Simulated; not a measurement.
**HoBr2: what a guessed cell relaxes into**

Where does this trial cell of HoBr2 go when cell and atoms are let free?

Computed with an electronic-structure code (DFT PBE, scalar-relativistic, plane waves, PAW; 4f electrons in the core of a trivalent norm-conserving potential, unless a step's input says otherwise).

2 further runs of the same task are left out: 2 that didn't finish.

**1. Starting point**

It takes space group Fd-3m (No. 227, cubic). Conventional cell: a = 9.074 Å, b = 9.074 Å, c = 9.074 Å, α = 90.00°, β = 90.00°, γ = 90.00°. Around Ho (site symmetry -43m) lie 12 Br at 3.76 Å and 4 Ho at 3.93 Å. Around Br (site symmetry -3m) lie 6 Br at 3.21 Å and 6 Ho at 3.76 Å.

Structure file:

```cif
data_structure
_symmetry_space_group_name_H-M 'P 1'
_symmetry_Int_Tables_number 1
_cell_length_a 6.4163
_cell_length_b 6.4163
_cell_length_c 6.4163
_cell_angle_alpha 60.000
_cell_angle_beta 60.000
_cell_angle_gamma 60.000
_cell_volume 186.78
loop_
_atom_site_label
_atom_site_type_symbol
_atom_site_fract_x
_atom_site_fract_y
_atom_site_fract_z
_atom_site_occupancy
Ho1 Ho 0.00000 0.00000 0.00000 1
Ho2 Ho 0.25000 0.25000 0.25000 1
Br1 Br 0.62500 0.62500 0.62500 1
Br2 Br 0.12500 0.62500 0.62500 1
Br3 Br 0.62500 0.62500 0.12500 1
Br4 Br 0.62500 0.12500 0.62500 1
```

The cell is invented: species swapped into a database cell of DyNi2 (Fd-3m, No. 227), with Ho on the Dy sites and Br on the Ni sites. The dimensions are guesses.

**2. The guess as it stands, on a coarse mesh**

The input, input.yaml:

```yaml
crystal:
  lattice:
    - [0.0, 4.53701507, 4.53701507]
    - [4.53701507, 0.0, 4.53701507]
    - [4.53701507, 4.53701507, 0.0]
  atoms:
    - { symbol: Ho, position: [0.0, 0.0, 0.0] }
    - { symbol: Ho, position: [0.25, 0.25, 0.25] }
    - { symbol: Br, position: [0.625, 0.625, 0.625] }
    - { symbol: Br, position: [0.125, 0.625, 0.625] }
    - { symbol: Br, position: [0.625, 0.625, 0.125] }
    - { symbol: Br, position: [0.625, 0.125, 0.625] }
basis:
  ecutwfc: 690
kpoints:
  mp_grid: { grid: [4, 4, 4] }
hamiltonian:
  xc: pbe
  pseudopotentials:
    kind: paw
    paw: { Ho: "pseudopotentials/pbe/nc/lanthanide_3plus/Ho.nc.paw" }
scf:
  occupations: { method: gaussian, width: 0.1 }
  lower_state_search: "off"
output:
  forces: true
  stress: true
  eigenvalues: true
```

Command:

```
dft run input.yaml --threads 1 --pin off --max-ram 2560MiB --backend cpu --events-out ev --progress --plain --runs-dir out
```

What it wrote, cut to the lines that bear on the results:

```text
Warning: RAYON_NUM_THREADS=1 ignored (pool sized by the plan → 1); use --threads N
Ho: read from a norm-conserving record beside PAW files; such a site has no one-centre terms, and under a hybrid no exact exchange with its core (scaled_semilocal), whatever hamiltonian.pseudopotentials.frozen_core_exchange says
[...]
Pseudopotentials: kind: paw
Pseudopotential: Ho, nc, valence charge 11, recommended cutoff 680.284656 eV (normal), <dir>
Pseudopotential: Br, paw, valence charge 7, recommended cutoff 420 eV (normal), Br.paw
Functional definition: PBE
[...]
Crystal: 6 atoms, lattice volume = 186.784 Å³
Basis set: ecut = 690 eV, 7727 PW (Γ), exchange–correlation on 120×120×120 points (8 copies of the dense FFT grid, shifted against one another)
[...]
SCF converged after 9 iterations
Free energy (F): -13535.513794 eV
[...]
E sigma→0 (E₀):  -13535.493885 eV
Entropy (-TS):   -0.039819 eV (-6.636 meV/atom)
Fermi energy:    6.463073 eV
[...]
--- Forces (eV/Å), atoms counted from 1 ---
  atom   1  Ho    -0.00000000    -0.00000000     0.00000000
  atom   2  Ho    -0.00000000    -0.00000000     0.00000000
  atom   3  Br     0.00000000    -0.00000000     0.00000000
  atom   4  Br     0.00000000    -0.00000000     0.00000000
  atom   5  Br     0.00000000    -0.00000000     0.00000000
  atom   6  Br     0.00000000    -0.00000000     0.00000000
[...]
--- Stress (GPa, compression-positive) ---
       -1.903776       0.000000       0.000000
       -0.000000      -1.903776      -0.000000
        0.000000      -0.000000      -1.903776
  P = ⅓ Tr σ = -1.9038 GPa (-19.038 kbar)
--- Band table (eV; the first three rows and the last of 8) ---
[...]
```

It took 7.3 s on 1 thread of Arm Neoverse V1, shared host; peak memory 0.51 GiB.

Read-out: pressure -1.9 GPa, largest force 0.00 eV/Å, gap on this mesh none (metal). The coarse relaxation is skipped.

(Continued in part 2 of 3.)
